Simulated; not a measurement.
# CrB2Mo: what a guessed cell relaxes into, part 2 of 3

The task: take a trial cell of CrB2Mo to zero force and stress.

DFT PBE, scalar-relativistic, plane waves, PAW.

**4. Full relaxation**

The end of the coarse run is made exact in the group found at a tolerance of 0.06 Å and reduced to its primitive cell.

input.yaml

```yaml
crystal:
  lattice:
    - [3.7890441488, 0.0, 0.0]
    - [-1.8945220744, 3.2814084889, 0.0]
    - [0.0, 0.0, 4.0021898971]
  atoms:
    - { symbol: Cr, position: [0.3333333333, 0.6666666667, 0.0], spin: 2.35 }
    - { symbol: B, position: [0.0, 0.0, 0.5] }
    - { symbol: B, position: [0.3333333333, 0.6666666667, 0.5] }
    - { symbol: Mo, position: [0.6666666667, 0.3333333333, 0.5], spin: -0.2 }
basis:
  ecutwfc: 420
kpoints:
  mp_grid: { grid: [12, 12, 12] }
hamiltonian:
  xc: pbe
scf:
  occupations: { method: gaussian, width: 0.1 }
output:
  forces: true
  stress: true
  eigenvalues: true
  populations: true
magnetization:
  spin_polarized: true
relax:
  adjacent_minimum: "off"
  f_tol: 0.01
  max_steps: 80
  cell: { stress_tol: 0.05 }
```

The run is started by

```sh
$ dft run input.yaml --threads 1 --pin off --max-ram 2560MiB --backend cpu --events-out ev --progress --plain --runs-dir out
```

Log:

```text
Warning: RAYON_NUM_THREADS=1 ignored (pool sized by the plan → 1); use --threads N
Engine: dft, x86_64-unknown-linux-gnu
Pseudopotentials: kind: paw
Pseudopotential: Cr, paw, valence charge 14, recommended cutoff 420 eV (normal), Cr.paw
Pseudopotential: B, paw, valence charge 3, recommended cutoff 420 eV (normal), B.paw
Pseudopotential: Mo, paw, valence charge 14, recommended cutoff 420 eV (normal), Mo.paw
Functional definition: PBE
  parameter kappa = 0.804
  parameter beta = 0.06672455060314922
  exchange = pbe_x(kappa = kappa, mu = beta*pi^2/3)
  correlation = pbe_c(beta = beta)
Crystal: 4 atoms, lattice volume = 49.761 Å³
Basis set: ecut = 420 eV, 985 PW (Γ), exchange–correlation on 54×54×54 points (8 copies of the dense FFT grid, shifted against one another)
Bands: 23, of which v1, the nominal top of the filled ones, is band 17 counted from 1 (16 counted from 0)
Symmetry: 12 space group operations
Space group: P-6m2 (ITA 187), of the structure as read, at distance tolerance 3.7e-5 Å
Magnetic group: BNS 187.209 (UNI 1439), of the structure as read, at distance tolerance 3.7e-5 Å
k-points: 133 of 1728 (time reversal used)
Non-local potential: Cr, projectors of the file, l = 0: 3, l = 1: 2, l = 2: 3, l = 3: 1
Non-local potential: B, projectors of the file, l = 0: 2, l = 1: 2, l = 2: 1
Non-local potential: Mo, projectors of the file, l = 0: 3, l = 1: 2, l = 2: 2, l = 3: 1
PAW form: soft (Blöchl's): semilocal exchange-correlation on the pseudo side does not see the compensation charge
PAW one-centre angular grid: Cr, 590 points (default); XC on 64 Gauss nodes
PAW one-centre angular grid: B, 110 points (default); XC on 64 Gauss nodes
PAW one-centre angular grid: Mo, 590 points (default); XC on 64 Gauss nodes
Initial density: superposition of atomic densities (chi_scale 0.1, normalization cell)
Starting moments: Σ|m| = 2.55 μB on 2 of 4 sites
Initial wavefunctions: pseudopotential atomic-orbital guess
Functional: x = pbe(κ = 0.804, μ = 0.2195149727645171), c = pbe(β = 0.06672455060314922)
SCF iter   1: F=—  HF=-8646.129597 eV  |F-HF|=—  |Δ(HF+E_count)|=         —  Δρ=1.04e-1 (↑1.04e-1 ↓8.01e-2)  dr2=2.42e1  dr2_m=1.53e-1  M=1.714 μB ∫|m|=2.170 μB  β_m=0.30  ethr=3.10e-3  ⟨swp⟩=5.4  Hψ=24317  notcnv=0
Mixer restart at iter 1: flushing history
preconditioner: auto → Kerker (q_TF=auto, 2.560 Å⁻¹)  [metal: Δε(μ)=0.018 eV  Ē_g=6.337 eV  σ=0.100 eV  W_gap=0.10  n_scr=20 (ndim 8)  ℏωp=22.3 eV  f_vac=0.000  D(μ)=2.19/eV (n_scr^D=20)]
spin=Collinear: Kerker preconditioning applied to the charge; magnetization (m = ρ↑ − ρ↓) channel mixes plain (no charge-response kernel on spin).
SCF iter   2: F=—  HF=-8643.367951 eV  |F-HF|=—  |Δ(HF+E_count)|=    2.76e0  Δρ=4.23e-2 (↑3.99e-2 ↓4.23e-2)  dr2=5.93e0  dr2_m=1.34e-2  M=1.795 μB ∫|m|=2.312 μB  β_m=0.40  ethr=3.10e-3  ⟨swp⟩=3.0  Hψ=15235  notcnv=0  defer=252
SCF iter   3: F=—  HF=-8641.893545 eV  |F-HF|=—  |Δ(HF+E_count)|=    1.47e0  Δρ=1.83e-2 (↑1.83e-2 ↓1.52e-2)  dr2=5.53e-1  dr2_m=2.96e-2  M=1.890 μB ∫|m|=2.438 μB  β_m=0.59  ethr=3.10e-3  ⟨swp⟩=2.6  Hψ=11600  notcnv=0  defer=264
SCF iter   4: F=—  HF=-8641.912464 eV  |F-HF|=—  |Δ(HF+E_count)|=   1.89e-2  Δρ=9.27e-3 (↑9.27e-3 ↓5.43e-3)  dr2=5.45e-2  dr2_m=1.42e-2  M=1.991 μB ∫|m|=2.571 μB  β_m=0.80  ethr=1.63e-3  ⟨swp⟩=2.3  Hψ=11413  notcnv=0  defer=280
SCF iter   5: F=—  HF=-8642.021000 eV  |F-HF|=—  |Δ(HF+E_count)|=         —  Δρ=2.40e-2 (↑2.40e-2 ↓1.14e-2)  dr2=1.01e-1  dr2_m=1.40e-1  M=2.344 μB ∫|m|=3.068 μB  β_m=0.80  ethr=1.60e-4  ⟨swp⟩=2.0  Hψ=9825  notcnv=0  defer=281
Mixer restart at iter 5: flushing history
SCF iter   6: F=—  HF=-8641.996582 eV  |F-HF|=—  |Δ(HF+E_count)|=   2.44e-2  Δρ=7.72e-3 (↑7.72e-3 ↓5.09e-3)  dr2=6.12e-2  dr2_m=1.12e-3  M=2.276 μB ∫|m|=3.006 μB  β_m=0.72  ethr=1.60e-4  ⟨swp⟩=2.4  Hψ=12122  notcnv=0  defer=281
SCF iter   7: F=—  HF=-8641.999842 eV  |F-HF|=—  |Δ(HF+E_count)|=   3.26e-3  Δρ=7.53e-3 (↑7.53e-3 ↓2.78e-3)  dr2=1.27e-2  dr2_m=1.17e-2  M=2.350 μB ∫|m|=3.115 μB  β_m=0.74  ethr=1.60e-4  ⟨swp⟩=2.0  Hψ=13207  notcnv=0  defer=290
SCF iter   8: F=—  HF=-8641.996067 eV  |F-HF|=—  |Δ(HF+E_count)|=   3.77e-3  Δρ=2.32e-3 (↑2.32e-3 ↓1.33e-3)  dr2=6.87e-4  dr2_m=1.46e-3  M=2.339 μB ∫|m|=3.109 μB  β_m=0.87  ethr=3.73e-5  ⟨swp⟩=2.1  Hψ=8248  notcnv=0  defer=290
SCF iter   9: F=—  HF=-8641.995729 eV  |F-HF|=—  |Δ(HF+E_count)|=   3.38e-4  Δρ=9.97e-4 (↑9.97e-4 ↓3.06e-4)  dr2=3.04e-4  dr2_m=1.82e-4  M=2.340 μB ∫|m|=3.116 μB  β_m=0.94  ethr=2.02e-6  ⟨swp⟩=2.3  Hψ=8562  notcnv=0  defer=290
SCF iter  10: F=—  HF=-8641.995744 eV  |F-HF|=—  |Δ(HF+E_count)|=   1.49e-5  Δρ=2.48e-4 (↑2.48e-4 ↓5.14e-5)  dr2=3.43e-5  dr2_m=8.37e-6  M=2.340 μB ∫|m|=3.118 μB  β_m=0.97  ethr=8.94e-7  ⟨swp⟩=2.1  Hψ=7649  notcnv=0  defer=290
SCF iter  11: F=—  HF=-8641.995673 eV  |F-HF|=—  |Δ(HF+E_count)|=   7.13e-5  Δρ=2.38e-5 (↑2.38e-5 ↓1.35e-5)  dr2=7.95e-7  dr2_m=4.46e-8  M=2.339 μB ∫|m|=3.117 μB  β_m=0.98  ethr=1.01e-7  ⟨swp⟩=2.1  Hψ=7896  notcnv=0  defer=289
SCF iter  12: F=—  HF=-8641.995673 eV  |F-HF|=—  |Δ(HF+E_count)|=   1.01e-7  Δρ=1.59e-5 (↑1.59e-5 ↓4.44e-6)  dr2=1.29e-7  dr2_m=3.75e-8  M=2.339 μB ∫|m|=3.117 μB  β_m=0.99  ethr=2.34e-9  ⟨swp⟩=2.2  Hψ=8049  notcnv=0  defer=289
SCF iter  13: F=—  HF=-8641.995673 eV  |F-HF|=—  |Δ(HF+E_count)|=   2.20e-9  Δρ=1.66e-6 (↑1.66e-6 ↓1.25e-6)  dr2=3.42e-9  dr2_m=4.11e-10  M=2.339 μB ∫|m|=3.117 μB  β_m=1.00  ethr=3.79e-10  ⟨swp⟩=2.0  Hψ=8031  notcnv=0  defer=289
SCF iter  14: F=-8641.995673 eV  HF=-8641.995673 eV  |F-HF|=5.44e-10  |Δ(HF+E_count)|=  7.60e-10  Δρ=5.87e-7 (↑5.87e-7 ↓4.51e-7)  dr2=7.26e-10  dr2_m=8.00e-12  M=2.339 μB ∫|m|=3.117 μB  ethr=1.00e-11  ⟨swp⟩=5.3  Hψ=20639  notcnv=0
SCF 1 converged in 14 iterations: F = -8641.995673 eV  dr2 = 7.26e-10
relax step   1: F+E_penalty+E_count = -8641.99567284 eV  Δ(F+E_penalty+E_count) = +0.000e0 eV  max|allowed force component| = 1.561e-16 eV/Å  Δτ_max = 0.0000 Å  P = -0.347 GPa  Ω = 49.761 Å³  (14 SCF iters, dr2 threshold 1.00e-7 eV, accepted)
Crystal: 4 atoms, lattice volume = 49.669 Å³
Initial density: handed on by an earlier stage of this run
Starting moments: Σ|m| = 2.55 μB on 2 of 4 sites; this step starts from the density that it was given
Initial wavefunctions: those handed on with the density
iter 1 solved again at ethr=5.50e-7 eV; its pass at ethr=3.10e-3 eV (dr2=1.87e-4 eV) is discarded
SCF iter   1: F=—  HF=-8641.996528 eV  |F-HF|=—  |Δ(HF+E_count)|=         —  Δρ=3.10e-4 (↑2.85e-4 ↓3.10e-4)  dr2=2.02e-4  dr2_m=6.78e-6  M=2.342 μB ∫|m|=3.118 μB  β_m=0.65  ethr=5.50e-7  ⟨swp⟩=2.2  Hψ=31456  notcnv=0
preconditioner: auto → none  [metal: Δε(μ)=0.004 eV  Ē_g=5.743 eV  σ=0.100 eV  W_gap=0.02  n_scr=8 (ndim 8)  ℏωp=22.4 eV  f_vac=0.000  D(μ)=2.62/eV (n_scr^D=20)]
SCF iter   2: F=—  HF=-8641.996399 eV  |F-HF|=—  |Δ(HF+E_count)|=   1.29e-4  Δρ=2.65e-4 (↑2.65e-4 ↓1.98e-4)  dr2=1.49e-4  dr2_m=2.92e-6  M=2.341 μB ∫|m|=3.115 μB  β_m=0.34  ethr=5.50e-7  ⟨swp⟩=2.0  Hψ=9366  notcnv=0
SCF iter   3: F=—  HF=-8641.996469 eV  |F-HF|=—  |Δ(HF+E_count)|=   6.95e-5  Δρ=9.38e-5 (↑9.38e-5 ↓8.57e-5)  dr2=6.60e-6  dr2_m=1.20e-6  M=2.342 μB ∫|m|=3.117 μB  β_m=0.67  ethr=4.38e-7  ⟨swp⟩=2.0  Hψ=8495  notcnv=0
SCF iter   4: F=—  HF=-8641.996567 eV  |F-HF|=—  |Δ(HF+E_count)|=   9.79e-5  Δρ=8.50e-5 (↑8.50e-5 ↓5.35e-5)  dr2=3.06e-6  dr2_m=1.75e-6  M=2.343 μB ∫|m|=3.118 μB  β_m=0.76  ethr=1.94e-8  ⟨swp⟩=2.0  Hψ=10462  notcnv=0
SCF iter   5: F=—  HF=-8641.996584 eV  |F-HF|=—  |Δ(HF+E_count)|=   1.72e-5  Δρ=5.02e-5 (↑3.01e-5 ↓5.02e-5)  dr2=4.42e-6  dr2_m=1.18e-7  M=2.344 μB ∫|m|=3.118 μB  β_m=0.75  ethr=9.00e-9  ⟨swp⟩=2.0  Hψ=10422  notcnv=0
SCF iter   6: F=—  HF=-8641.996593 eV  |F-HF|=—  |Δ(HF+E_count)|=   9.04e-6  Δρ=4.00e-5 (↑4.00e-5 ↓1.94e-5)  dr2=1.07e-6  dr2_m=2.51e-7  M=2.345 μB ∫|m|=3.119 μB  β_m=0.59  ethr=9.00e-9  ⟨swp⟩=2.0  Hψ=10726  notcnv=0
SCF iter   7: F=—  HF=-8641.996593 eV  |F-HF|=—  |Δ(HF+E_count)|=   6.09e-8  Δρ=6.44e-6 (↑4.82e-6 ↓6.44e-6)  dr2=2.15e-8  dr2_m=6.74e-9  M=2.345 μB ∫|m|=3.119 μB  β_m=0.68  ethr=3.14e-9  ⟨swp⟩=2.0  Hψ=8526  notcnv=0
SCF iter   8: F=-8641.996593 eV  HF=-8641.996593 eV  |F-HF|=1.43e-7  |Δ(HF+E_count)|=   1.64e-7  Δρ=1.23e-5 (↑1.23e-5 ↓4.02e-6)  dr2=1.61e-7  dr2_m=1.19e-8  M=2.345 μB ∫|m|=3.119 μB  ethr=6.31e-11  ⟨swp⟩=1.0  Hψ=17632  notcnv=0
SCF 2 converged in 8 iterations: F = -8641.996593 eV  dr2 = 1.61e-7
relax step   2: F+E_penalty+E_count = -8641.99659304 eV  Δ(F+E_penalty+E_count) = -9.202e-4 eV  max|allowed force component| = 2.001e-16 eV/Å  Δτ_max = 0.0000 Å  P = +0.085 GPa  Ω = 49.669 Å³  energy of the carried Pulay correction = +6.591e-5 eV  (8 SCF iters, dr2 threshold 4.00e-7 eV, accepted)
Crystal: 4 atoms, lattice volume = 49.753 Å³
iter 1 solved again at ethr=1.40e-6 eV; its pass at ethr=3.10e-3 eV (dr2=4.76e-4 eV) is discarded
SCF iter   1: F=—  HF=-8641.996901 eV  |F-HF|=—  |Δ(HF+E_count)|=         —  Δρ=1.25e-3 (↑1.25e-3 ↓5.66e-4)  dr2=4.88e-4  dr2_m=3.33e-4  M=2.361 μB ∫|m|=3.141 μB  β_m=0.65  ethr=1.40e-6  ⟨swp⟩=2.0  Hψ=30559  notcnv=0
preconditioner: auto → none  [metal: Δε(μ)=0.003 eV  Ē_g=5.738 eV  σ=0.100 eV  W_gap=0.01  n_scr=8 (ndim 8)  ℏωp=22.3 eV  f_vac=0.000  D(μ)=2.65/eV (n_scr^D=20)]
SCF iter   2: F=—  HF=-8641.996662 eV  |F-HF|=—  |Δ(HF+E_count)|=   2.39e-4  Δρ=7.24e-4 (↑7.24e-4 ↓4.22e-4)  dr2=6.49e-4  dr2_m=1.54e-5  M=2.354 μB ∫|m|=3.133 μB  β_m=0.35  ethr=1.40e-6  ⟨swp⟩=2.0  Hψ=10715  notcnv=0
SCF iter   3: F=—  HF=-8641.996705 eV  |F-HF|=—  |Δ(HF+E_count)|=   4.32e-5  Δρ=2.88e-4 (↑2.88e-4 ↓2.76e-4)  dr2=5.94e-6  dr2_m=3.34e-5  M=2.358 μB ∫|m|=3.138 μB  β_m=0.55  ethr=1.40e-6  ⟨swp⟩=2.0  Hψ=10124  notcnv=0
SCF iter   4: F=—  HF=-8641.996744 eV  |F-HF|=—  |Δ(HF+E_count)|=   3.87e-5  Δρ=8.14e-5 (↑5.70e-5 ↓8.14e-5)  dr2=1.56e-5  dr2_m=1.59e-7  M=2.359 μB ∫|m|=3.139 μB  β_m=0.47  ethr=1.75e-8  ⟨swp⟩=2.0  Hψ=10374  notcnv=0
SCF iter   5: F=—  HF=-8641.996756 eV  |F-HF|=—  |Δ(HF+E_count)|=   1.20e-5  Δρ=3.61e-5 (↑3.61e-5 ↓3.02e-5)  dr2=3.46e-6  dr2_m=4.25e-8  M=2.359 μB ∫|m|=3.139 μB  β_m=0.73  ethr=1.75e-8  ⟨swp⟩=2.0  Hψ=9755  notcnv=0
SCF iter   6: F=—  HF=-8641.996769 eV  |F-HF|=—  |Δ(HF+E_count)|=   1.24e-5  Δρ=2.00e-5 (↑2.00e-5 ↓1.42e-5)  dr2=5.56e-7  dr2_m=1.82e-8  M=2.360 μB ∫|m|=3.139 μB  β_m=0.65  ethr=1.02e-8  ⟨swp⟩=2.1  Hψ=10763  notcnv=0
SCF iter   7: F=—  HF=-8641.996768 eV  |F-HF|=—  |Δ(HF+E_count)|=   9.75e-8  Δρ=7.68e-6 (↑5.42e-6 ↓7.68e-6)  dr2=4.91e-8  dr2_m=1.24e-8  M=2.360 μB ∫|m|=3.139 μB  β_m=0.57  ethr=1.63e-9  ⟨swp⟩=2.0  Hψ=8634  notcnv=0
SCF iter   8: F=—  HF=-8641.996768 eV  |F-HF|=—  |Δ(HF+E_count)|=   5.21e-8  Δρ=4.49e-6 (↑4.49e-6 ↓1.83e-6)  dr2=8.67e-9  dr2_m=3.63e-9  M=2.360 μB ∫|m|=3.139 μB  β_m=0.79  ethr=1.44e-10  ⟨swp⟩=2.0  Hψ=9394  notcnv=0
SCF iter   9: F=-8641.996768 eV  HF=-8641.996768 eV  |F-HF|=3.60e-7  |Δ(HF+E_count)|=   9.08e-8  Δρ=1.53e-5 (↑1.53e-5 ↓6.33e-6)  dr2=3.82e-7  dr2_m=1.04e-8  M=2.360 μB ∫|m|=3.139 μB  ethr=2.55e-11  ⟨swp⟩=1.0  Hψ=17919  notcnv=0
the search or the solves at the SCF's close seem to have found levels that the self-consistency loop had missed (the run counts 1). By its estimate they hold under 1e-12 electrons; where the run keeps them, the occupations were computed again with them
SCF 3 converged in 9 iterations: F = -8641.996768 eV  dr2 = 3.82e-7
relax step   3: F+E_penalty+E_count = -8641.99676809 eV  Δ(F+E_penalty+E_count) = -1.751e-4 eV  max|allowed force component| = 4.455e-16 eV/Å  Δτ_max = 0.0000 Å  P = -0.039 GPa  Ω = 49.753 Å³  energy of the carried Pulay correction = -5.153e-7 eV  (9 SCF iters, dr2 threshold 4.00e-7 eV, accepted)
[... 13 lines left out ...]
relax step   4: F+E_penalty+E_count = -8641.99678211 eV  Δ(F+E_penalty+E_count) = -1.402e-5 eV  max|allowed force component| = 2.550e-16 eV/Å  Δτ_max = 0.0000 Å  P = +0.003 GPa  Ω = 49.738 Å³  energy of the carried Pulay correction = +1.099e-5 eV  (9 SCF iters, dr2 threshold 8.03e-9 eV, accepted)
Initial wavefunctions: pseudopotential atomic-orbital guess (no wavefunctions were taken with the density)
iter 1 solved again at ethr=1.63e-7 eV; its pass at ethr=3.10e-3 eV (dr2=5.53e-5 eV) is discarded
SCF iter   1: F=—  HF=-8641.996735 eV  |F-HF|=—  |Δ(HF+E_count)|=         —  Δρ=7.21e-5 (↑7.21e-5 ↓5.25e-5)  dr2=1.67e-7  dr2_m=4.80e-8  M=2.358 μB ∫|m|=3.137 μB  β_m=0.65  ethr=1.63e-7  ⟨swp⟩=3.5  Hψ=40040  notcnv=0
preconditioner: auto → none  [metal: Δε(μ)=0.002 eV  Ē_g=5.741 eV  σ=0.100 eV  W_gap=0.01  n_scr=8 (ndim 8)  ℏωp=22.3 eV  f_vac=0.000  D(μ)=2.65/eV (n_scr^D=20)]
SCF iter   2: F=—  HF=-8641.996767 eV  |F-HF|=—  |Δ(HF+E_count)|=   3.19e-5  Δρ=2.53e-5 (↑2.53e-5 ↓1.84e-5)  dr2=2.74e-8  dr2_m=6.13e-9  M=2.358 μB ∫|m|=3.137 μB  β_m=0.62  ethr=4.90e-10  ⟨swp⟩=2.1  Hψ=9340  notcnv=0
SCF iter   3: F=—  HF=-8641.996772 eV  |F-HF|=—  |Δ(HF+E_count)|=   4.36e-6  Δρ=6.15e-6 (↑6.15e-6 ↓2.86e-6)  dr2=2.30e-8  dr2_m=2.09e-9  M=2.358 μB ∫|m|=3.137 μB  β_m=0.47  ethr=8.06e-11  ⟨swp⟩=2.0  Hψ=10510  notcnv=0
SCF iter   4: F=—  HF=-8641.996772 eV  |F-HF|=—  |Δ(HF+E_count)|=   7.61e-8  Δρ=3.51e-7 (↑3.51e-7 ↓3.15e-7)  dr2=8.00e-11  dr2_m=1.98e-11  M=2.358 μB ∫|m|=3.137 μB  β_m=0.51  ethr=6.77e-11  ⟨swp⟩=2.1  Hψ=9044  notcnv=0
SCF iter   5: F=—  HF=-8641.996775 eV  |F-HF|=—  |Δ(HF+E_count)|=   3.26e-6  Δρ=4.75e-7 (↑4.75e-7 ↓3.42e-7)  dr2=1.02e-10  dr2_m=5.69e-11  M=2.358 μB ∫|m|=3.137 μB  β_m=0.51  ethr=1.00e-12  ⟨swp⟩=2.2  Hψ=10763  notcnv=0
SCF iter   6: F=—  HF=-8641.996775 eV  |F-HF|=—  |Δ(HF+E_count)|=  3.64e-12  Δρ=3.58e-7 (↑3.58e-7 ↓2.43e-7)  dr2=2.24e-11  dr2_m=3.53e-11  M=2.358 μB ∫|m|=3.137 μB  β_m=0.76  ethr=1.00e-12  ⟨swp⟩=1.0  Hψ=6131  notcnv=0
SCF iter   7: F=—  HF=-8641.996775 eV  |F-HF|=—  |Δ(HF+E_count)|=  2.55e-11  Δρ=1.72e-7 (↑1.72e-7 ↓9.73e-8)  dr2=4.74e-11  dr2_m=1.89e-12  M=2.358 μB ∫|m|=3.137 μB  β_m=0.66  ethr=1.00e-12  ⟨swp⟩=1.3  Hψ=6423  notcnv=0
SCF iter   8: F=-8641.996775 eV  HF=-8641.996775 eV  |F-HF|=7.28e-12  |Δ(HF+E_count)|=    0.00e0  Δρ=1.02e-7 (↑1.02e-7 ↓5.16e-8)  dr2=7.06e-12  dr2_m=1.23e-12  M=2.358 μB ∫|m|=3.137 μB  ethr=1.00e-12  ⟨swp⟩=2.3  Hψ=16586  notcnv=0
SCF 5 converged in 8 iterations: F = -8641.996775 eV  dr2 = 7.06e-12
relax step   5: F+E_penalty+E_count = -8641.99677497 eV  Δ(F+E_penalty+E_count) = +7.135e-6 eV  max|allowed force component| = 2.556e-16 eV/Å  Δτ_max = 0.0000 Å  P = +0.002 GPa  Ω = 49.738 Å³  stress off target by 5.16e-3 GPa  SCF on the basis re-selected at this cell (its energy is not comparable with the rows above)  (8 SCF iters)
basis re-selected at this cell: Δ(F+E_penalty+E_count) = +7.135e-6 eV, ΔP = -0.000 GPa vs the last step (what re-selecting the basis moved, of the pressure what is left beyond the Pulay correction that the steps carried, after the strain that the cell walked since its last selection, with what the two solves' SCF thresholds leave and, on support functions, any second-order correction that the steps lacked; it is no measure of the basis error at this ecutwfc). This SCF's stress stands 5.16e-3 GPa from its target on what of the cell is left free (relax.cell.stress_tol is 5.00e-2 GPa) and its largest allowed force component is 2.56e-16 eV/Å (relax.f_tol is 1.00e-2 eV/Å): within both
SCF converged after 8 iterations
Magnetization: 2.3584 μB (18.1792 up, 15.8208 down)
Absolute magnetization: 3.1398 μB (∫|ρ↑−ρ↓|, with the PAW one-centre terms)
Spin contamination: 0.3451 ħ² per cell (⟨S²⟩ above its minimum at these occupations)
Per-site moments (μB) at R_I (Å): [(2.1189178025810516, 0.8286506738515867), (0.014555473211178763, 0.900436701230807), (-0.041342651760839136, 0.8286506738515867), (-0.18428114242449442, 0.900436701230807)]
Free energy (F): -8641.996775 eV
Harris-Foulkes:  -8641.996775 eV  (|F-HF|=7.28e-12)
Internal energy: -8641.983537 eV  (E = F + TS)
E sigma→0 (E₀):  -8641.990156 eV
Entropy (-TS):   -0.013238 eV (-3.309 meV/atom)
Fermi energy:    13.223912 eV
--- Per-component energies (eV) ---
  E_band       = -336.598564
  E_kinetic    = 878.352967
  E_local      = -2815.581602  (includes V_loc(G=0)·N_el)
  E_nonlocal   = 250.420579
  E_hartree    = 1111.598967
  E_xc         = -384.635553
  E_vxc        = -479.735896  (∫ρ·V_xc dr)
  E_paw        = -4556.624018  (= ΣΔE_a)
  E_vpaw       = -393.252797  (= ΣTr[D̂ρ^β])
  E_aug_tail   = 0.000354  (compensation charges beyond the density's cutoff)
  E_ewald      = -3125.515233
  E_smearing   = -0.013238  (= −TS)
  E_closure    = 0.000000  (closes the sum)
  Σ components = -8641.996775   (vs F -8641.996775, Δ=0.00e0)
--- Forces (eV/Å), atoms counted from 1 ---
  atom   1  Cr    -0.00000000     0.00000000     0.00000000
  atom   2  B      0.00000000     0.00000000     0.00000000
  atom   3  B      0.00000000    -0.00000000     0.00000000
  atom   4  Mo     0.00000000    -0.00000000     0.00000000
  max |Σ_I F_I| component: 1.62e-16 eV/Å
--- Stress (GPa, compression-positive) ---
        0.001115      -0.000000       0.000000
        0.000000       0.001115       0.000000
        0.000000       0.000000       0.005157
  P = ⅓ Tr σ = 0.0025 GPa (0.025 kbar)
--- Band table (eV; the first three rows and the last of 266) ---
  k-point 0 ↑: bands = ["-59.1669", "-46.9334", "-30.5704", "-30.5704", "-30.4682", "-21.1613", "-21.1613", "-21.0094", "2.0521", "7.7081", "7.7081", "9.5207", "10.9582", "11.6165", "11.7585", "11.7585", "12.1575", "12.1575", "14.4619", "14.4619", "16.2662", "17.8164", "17.8164"]
  k-point 1 ↑: bands = ["-59.1669", "-46.9334", "-30.5704", "-30.5704", "-30.4680", "-21.1613", "-21.1613", "-21.0107", "2.0941", "7.6840", "7.6840", "9.5065", "10.5604", "11.8105", "11.8105", "12.0162", "12.1177", "12.1177", "14.4931", "14.4931", "16.0349", "17.8410", "17.8410"]
  k-point 2 ↑: bands = ["-59.1669", "-46.9333", "-30.5702", "-30.5702", "-30.4675", "-21.1612", "-21.1612", "-21.0145", "2.2141", "7.6206", "7.6206", "9.3054", "10.1783", "11.8620", "11.8620", "12.1146", "12.1146", "12.5821", "14.5565", "14.5565", "15.5425", "17.9167", "17.9167"]
  k-point 132 ↓: bands = ["-56.5573", "-47.1012", "-28.1226", "-27.8964", "-27.8947", "-21.3965", "-21.3913", "-21.2609", "6.0602", "6.1707", "7.8396", "8.8214", "9.6607", "11.9302", "12.8665", "13.5369", "13.5853", "13.6137", "14.5030", "16.2294", "16.5370", "17.0268", "17.8383"]
--- Relaxed structure (4 steps of the walk, 4 accepted, 1 SCFs on fresh bases) ---
  F+E_penalty+E_count = -8641.99677497 eV   max|allowed force component| = 2.556e-16 eV/Å   (the final SCF, on the basis selected at the relaxed cell)
  cell:  # Å, volume = 49.7380 Å³
    - [3.7808536134096378, 0.0, 0.0]
    - [-1.8904268067048189, 3.2743152772029354, 0.0]
    - [0.0, 0.0, 4.017700236856178]
  atoms:
    - { symbol: Cr, position: [0.3333333333333333, 0.6666666666666666, 0.0] }
    - { symbol: B, position: [-1.8503717076008884e-17, -3.238150488543893e-17, 0.5] }
    - { symbol: B, position: [0.3333333333333333, 0.6666666666666666, 0.5] }
    - { symbol: Mo, position: [0.6666666666666667, 0.3333333333333333, 0.5] }
--- Löwdin populations: 4 sites ---
  site symbol       q [e]    m [muB]
     0     Cr     13.3682     2.8078
     1      B      3.2726     0.0036
     2      B      3.4438    -0.0757
     3     Mo     13.7835    -0.3730
  spilling = 0.003879 (of n_electrons = 34.000000)
```

Wall time 94 s (1 thread of Intel Xeon 6975P-C (Granite Rapids), shared host); peak memory 0.66 GiB.

Step by step:

```csv
step,energy from step 1 (eV/cell),largest force component (eV/Å),pressure (GPa),volume (Å³)
1,0.0000,0.0000,-0.35,49.76
2,-0.0009,0.0000,0.09,49.67
3,-0.0011,0.0000,-0.04,49.75
4,-0.0011,0.0000,0.00,49.74
5,-0.0011,0.0000,0.00,49.74
```

Step 1 is the start. Step 5 repeats the geometry before it on a plane-wave basis chosen anew for that cell, so its energy need not be comparable with the rows above.

|  | before | after | change |
| --- | --- | --- | --- |
| a (Å) | 3.789 | 3.781 | -0.2 % |
| b (Å) | 3.789 | 3.781 | -0.2 % |
| c (Å) | 4.002 | 4.018 | +0.4 % |
| volume (Å³/atom) | 12.44 | 12.43 | 0.0 % |
| shortest distance (Å) | 2.001 | 2.009 | +0.4 % |
| space group (0.01 Å) | P-6m2 | P-6m2 | same |

The run keeps the 12 symmetry operations of the start, so it could not have lowered the symmetry.

Per atom:

```
atom  moment in the atom's sphere (μB)  Löwdin electrons
 Cr1                              2.12             13.37
  B2                              0.01              3.27
  B3                             -0.04              3.44
 Mo4                             -0.18             13.78
```

(Part 2 of 3 ends here.)
